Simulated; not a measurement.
**Molecular dynamics of Si9O16F3**

Input:

```yaml
accuracy: low
crystal:
  lattice:
    - [5.907594, 0.0, 0.0]
    - [0.0, 5.331, 0.0]
    - [0.0, 0.0, 17.761994]
  atoms:
    - { symbol: Si, position: [0.0, 0.0, 0.0563] }
    - { symbol: Si, position: [0.5, 0.25, 0.0563] }
    - { symbol: O, position: [0.0, 0.0, 0.1581014] }
    - { symbol: O, position: [0.19392, 0.25, 0.0563] }
    - { symbol: O, position: [0.5, 0.0, 0.1207973] }
    - { symbol: O, position: [0.80608, 0.25, 0.0563] }
    - { symbol: Si, position: [0.5, 0.0, 0.2225987] }
    - { symbol: Si, position: [0.0, 0.25, 0.2225987] }
    - { symbol: O, position: [0.5, 0.0, 0.3244002] }
    - { symbol: O, position: [0.69392, 0.25, 0.2225987] }
    - { symbol: O, position: [0.0, 0.0, 0.287096] }
    - { symbol: O, position: [0.30608, 0.25, 0.2225987] }
    - { symbol: Si, position: [0.0, 0.5, 0.0563] }
    - { symbol: Si, position: [0.5, 0.75, 0.0563] }
    - { symbol: O, position: [0.0, 0.5, 0.1581014] }
    - { symbol: O, position: [0.19392, 0.75, 0.0563] }
    - { symbol: O, position: [0.5, 0.5, 0.1207973] }
    - { symbol: O, position: [0.80608, 0.75, 0.0563] }
    - { symbol: Si, position: [0.5, 0.5, 0.2225987] }
    - { symbol: Si, position: [0.0, 0.75, 0.2225987] }
    - { symbol: O, position: [0.5, 0.5, 0.3244002] }
    - { symbol: O, position: [0.69392, 0.75, 0.2225987] }
    - { symbol: O, position: [0.0, 0.5, 0.287096] }
    - { symbol: O, position: [0.30608, 0.75, 0.2225987] }
    - { symbol: Si, position: [-0.0016929, 0.7444999, 0.4639986], spin: 1.0 }
    - { symbol: F, position: [0.0964581, 1.0202002, 0.4773417] }
    - { symbol: F, position: [-0.2662217, 0.7008419, 0.4773417] }
    - { symbol: F, position: [0.1646849, 0.5124576, 0.4773417] }
magnetization:
  spin_polarized: true
basis:
  ecutwfc: 420.0
kpoints:
  mp_grid: { grid: [2, 2, 1] }
hamiltonian:
  xc: lda
  pseudopotentials: { kind: paw, paw: { folder: soft_1 } }
scf:
  occupations: { method: fermi_dirac, width: 0.05 }
  lower_state_search: "off"
md:
  timestep: 1
  n_steps: 70
  ensemble: nve
  initial_velocities: zero
  seed: 186766
  initial_site_velocities:
    - { site: 24, velocity: [0.0, 0.0, -0.004762] }
    - { site: 25, velocity: [0.0, 0.0, -0.004762] }
    - { site: 26, velocity: [0.0, 0.0, -0.004762] }
    - { site: 27, velocity: [0.0, 0.0, -0.004762] }
  constraints: [{ sites: [0, 1, 3, 5, 12, 13, 15, 17] }]
```

Command:

```bash
$ dft run input.yaml --threads 2 --pin off --max-ram 5120MiB --backend cpu --events-out ev --progress --plain --runs-dir out
```

It starts from an unrelaxed structure (largest force component 5.43 eV/Å).

Output, in part (one step line in 2):

```
md step     0: t =     0.00 fs  T =    38.7 K  F+E_penalty+E_count = -16751.00297976 eV  E_kin = 0.099981 eV  conserved = -16750.90299909 eV  (59 SCF iters)
md step     2: t =     2.00 fs  T =    80.9 K  F+E_penalty+E_count = -16751.11260514 eV  E_kin = 0.209224 eV  conserved = -16750.90338156 eV  (19 SCF iters)
md step     4: t =     4.00 fs  T =   188.9 K  F+E_penalty+E_count = -16751.39268481 eV  E_kin = 0.488271 eV  conserved = -16750.90441349 eV  (26 SCF iters)
md step     6: t =     6.00 fs  T =   337.8 K  F+E_penalty+E_count = -16751.77898107 eV  E_kin = 0.873231 eV  conserved = -16750.90574977 eV  (32 SCF iters)
md step     8: t =     8.00 fs  T =   495.0 K  F+E_penalty+E_count = -16752.18684401 eV  E_kin = 1.279785 eV  conserved = -16750.90705939 eV  (27 SCF iters)
md step    10: t =    10.00 fs  T =   629.1 K  F+E_penalty+E_count = -16752.53435229 eV  E_kin = 1.626439 eV  conserved = -16750.90791379 eV  (24 SCF iters)
md step    12: t =    12.00 fs  T =   717.9 K  F+E_penalty+E_count = -16752.76436633 eV  E_kin = 1.856030 eV  conserved = -16750.90833583 eV  (28 SCF iters)
md step    14: t =    14.00 fs  T =   751.6 K  F+E_penalty+E_count = -16752.85111967 eV  E_kin = 1.942958 eV  conserved = -16750.90816136 eV  (38 SCF iters)
md step    16: t =    16.00 fs  T =   735.3 K  F+E_penalty+E_count = -16752.80827268 eV  E_kin = 1.900890 eV  conserved = -16750.90738227 eV  (30 SCF iters)
md step    18: t =    18.00 fs  T =   688.2 K  F+E_penalty+E_count = -16752.68546000 eV  E_kin = 1.779210 eV  conserved = -16750.90624993 eV  (32 SCF iters)
md step    20: t =    20.00 fs  T =   638.5 K  F+E_penalty+E_count = -16752.55570586 eV  E_kin = 1.650646 eV  conserved = -16750.90505949 eV  (30 SCF iters)
md step    22: t =    22.00 fs  T =   614.4 K  F+E_penalty+E_count = -16752.49289879 eV  E_kin = 1.588443 eV  conserved = -16750.90445606 eV  (38 SCF iters)
md step    24: t =    24.00 fs  T =   631.1 K  F+E_penalty+E_count = -16752.53615760 eV  E_kin = 1.631522 eV  conserved = -16750.90463515 eV  (29 SCF iters)
md step    26: t =    26.00 fs  T =   684.9 K  F+E_penalty+E_count = -16752.67606545 eV  E_kin = 1.770546 eV  conserved = -16750.90551989 eV  (29 SCF iters)
md step    28: t =    28.00 fs  T =   755.5 K  F+E_penalty+E_count = -16752.85976470 eV  E_kin = 1.953098 eV  conserved = -16750.90666656 eV  (28 SCF iters)
md step    30: t =    30.00 fs  T =   816.0 K  F+E_penalty+E_count = -16753.01711457 eV  E_kin = 2.109590 eV  conserved = -16750.90752472 eV  (28 SCF iters)
md step    32: t =    32.00 fs  T =   845.4 K  F+E_penalty+E_count = -16753.09526885 eV  E_kin = 2.185468 eV  conserved = -16750.90980105 eV  (22 SCF iters)
md step    34: t =    34.00 fs  T =   835.9 K  F+E_penalty+E_count = -16753.07038440 eV  E_kin = 2.160885 eV  conserved = -16750.90949947 eV  (20 SCF iters)
md step    36: t =    36.00 fs  T =   793.4 K  F+E_penalty+E_count = -16752.95998778 eV  E_kin = 2.051039 eV  conserved = -16750.90894916 eV  (20 SCF iters)
md step    38: t =    38.00 fs  T =   731.9 K  F+E_penalty+E_count = -16752.80033431 eV  E_kin = 1.892099 eV  conserved = -16750.90823512 eV  (20 SCF iters)
md step    40: t =    40.00 fs  T =   669.3 K  F+E_penalty+E_count = -16752.63790179 eV  E_kin = 1.730379 eV  conserved = -16750.90752240 eV  (20 SCF iters)
md step    42: t =    42.00 fs  T =   623.9 K  F+E_penalty+E_count = -16752.51976894 eV  E_kin = 1.612884 eV  conserved = -16750.90688454 eV  (20 SCF iters)
md step    44: t =    44.00 fs  T =   611.4 K  F+E_penalty+E_count = -16752.48699977 eV  E_kin = 1.580516 eV  conserved = -16750.90648332 eV  (18 SCF iters)
md step    46: t =    46.00 fs  T =   641.6 K  F+E_penalty+E_count = -16752.56511791 eV  E_kin = 1.658658 eV  conserved = -16750.90645996 eV  (15 SCF iters)
md step    48: t =    48.00 fs  T =   715.3 K  F+E_penalty+E_count = -16752.75601885 eV  E_kin = 1.849180 eV  conserved = -16750.90683894 eV  (20 SCF iters)
md step    50: t =    50.00 fs  T =   823.7 K  F+E_penalty+E_count = -16753.03683556 eV  E_kin = 2.129340 eV  conserved = -16750.90749528 eV  (21 SCF iters)
md step    52: t =    52.00 fs  T =   951.4 K  F+E_penalty+E_count = -16753.36777036 eV  E_kin = 2.459574 eV  conserved = -16750.90819676 eV  (25 SCF iters)
md step    54: t =    54.00 fs  T =  1082.0 K  F+E_penalty+E_count = -16753.70591202 eV  E_kin = 2.797165 eV  conserved = -16750.90874671 eV  (35 SCF iters)
md step    56: t =    56.00 fs  T =  1202.1 K  F+E_penalty+E_count = -16754.01677041 eV  E_kin = 3.107647 eV  conserved = -16750.90912322 eV  (34 SCF iters)
md step    58: t =    58.00 fs  T =  1302.6 K  F+E_penalty+E_count = -16754.27673168 eV  E_kin = 3.367355 eV  conserved = -16750.90937655 eV  (31 SCF iters)
md step    60: t =    60.00 fs  T =  1377.5 K  F+E_penalty+E_count = -16754.47057175 eV  E_kin = 3.561066 eV  conserved = -16750.90950599 eV  (29 SCF iters)
md step    62: t =    62.00 fs  T =  1424.3 K  F+E_penalty+E_count = -16754.59152250 eV  E_kin = 3.682087 eV  conserved = -16750.90943560 eV  (32 SCF iters)
md step    64: t =    64.00 fs  T =  1444.9 K  F+E_penalty+E_count = -16754.64450543 eV  E_kin = 3.735313 eV  conserved = -16750.90919261 eV  (30 SCF iters)
md step    66: t =    66.00 fs  T =  1445.0 K  F+E_penalty+E_count = -16754.64456650 eV  E_kin = 3.735681 eV  conserved = -16750.90888580 eV  (28 SCF iters)
md step    68: t =    68.00 fs  T =  1432.2 K  F+E_penalty+E_count = -16754.61112551 eV  E_kin = 3.702542 eV  conserved = -16750.90858316 eV  (28 SCF iters)
md step    70: t =    70.00 fs  T =  1414.3 K  F+E_penalty+E_count = -16754.56450626 eV  E_kin = 3.656266 eV  conserved = -16750.90824054 eV  (22 SCF iters)
```

All steps were run. The conserved energy stayed within 0.24 meV per atom of its start (net change -0.19 meV per atom), so the integration is sound. A run of 0.07 ps of so small a system gives no equilibrium averages. Limits of this set-up: coarse k mesh, thin slab, slab without dipole correction, PAW files made for another functional, low accuracy level.

Mean squared displacements from the first frame to the last: Si 0.19 Å², O 0.03 Å², F 0.52 Å².

Last frame:

```xyz
28
Lattice="5.9076 0.0000 0.0000 0.0000 5.3310 0.0000 0.0000 0.0000 17.7620" Properties=species:S:1:pos:R:3
Si 0.000 0.000 1.000
Si 2.954 1.333 1.000
O -0.001 0.024 2.653
O 1.146 1.333 1.000
O 2.953 0.005 2.026
O 4.762 1.333 1.000
Si 2.953 -0.024 4.463
Si -0.002 1.330 4.189
O 2.954 -0.124 6.090
O 4.116 1.333 4.163
O -0.007 -0.055 5.067
O 1.788 1.333 4.165
Si 0.000 2.666 1.000
Si 2.954 3.998 1.000
O -0.001 2.643 2.665
O 1.146 3.998 1.000
O 2.953 2.660 2.029
O 4.762 3.998 1.000
Si 2.952 2.688 4.447
Si -0.004 4.000 4.055
O 2.950 2.771 6.075
O 4.103 3.999 4.049
O -0.007 2.744 5.098
O 1.800 3.999 4.055
Si 0.003 3.965 7.173
F 0.521 5.328 7.772
F -1.442 3.753 7.749
F 0.909 2.829 7.776
```

Time of the run: 38 min on 2 threads of AMD EPYC 7R13 Processor (Zen 3), on a shared host, peak memory 1.6 GiB.
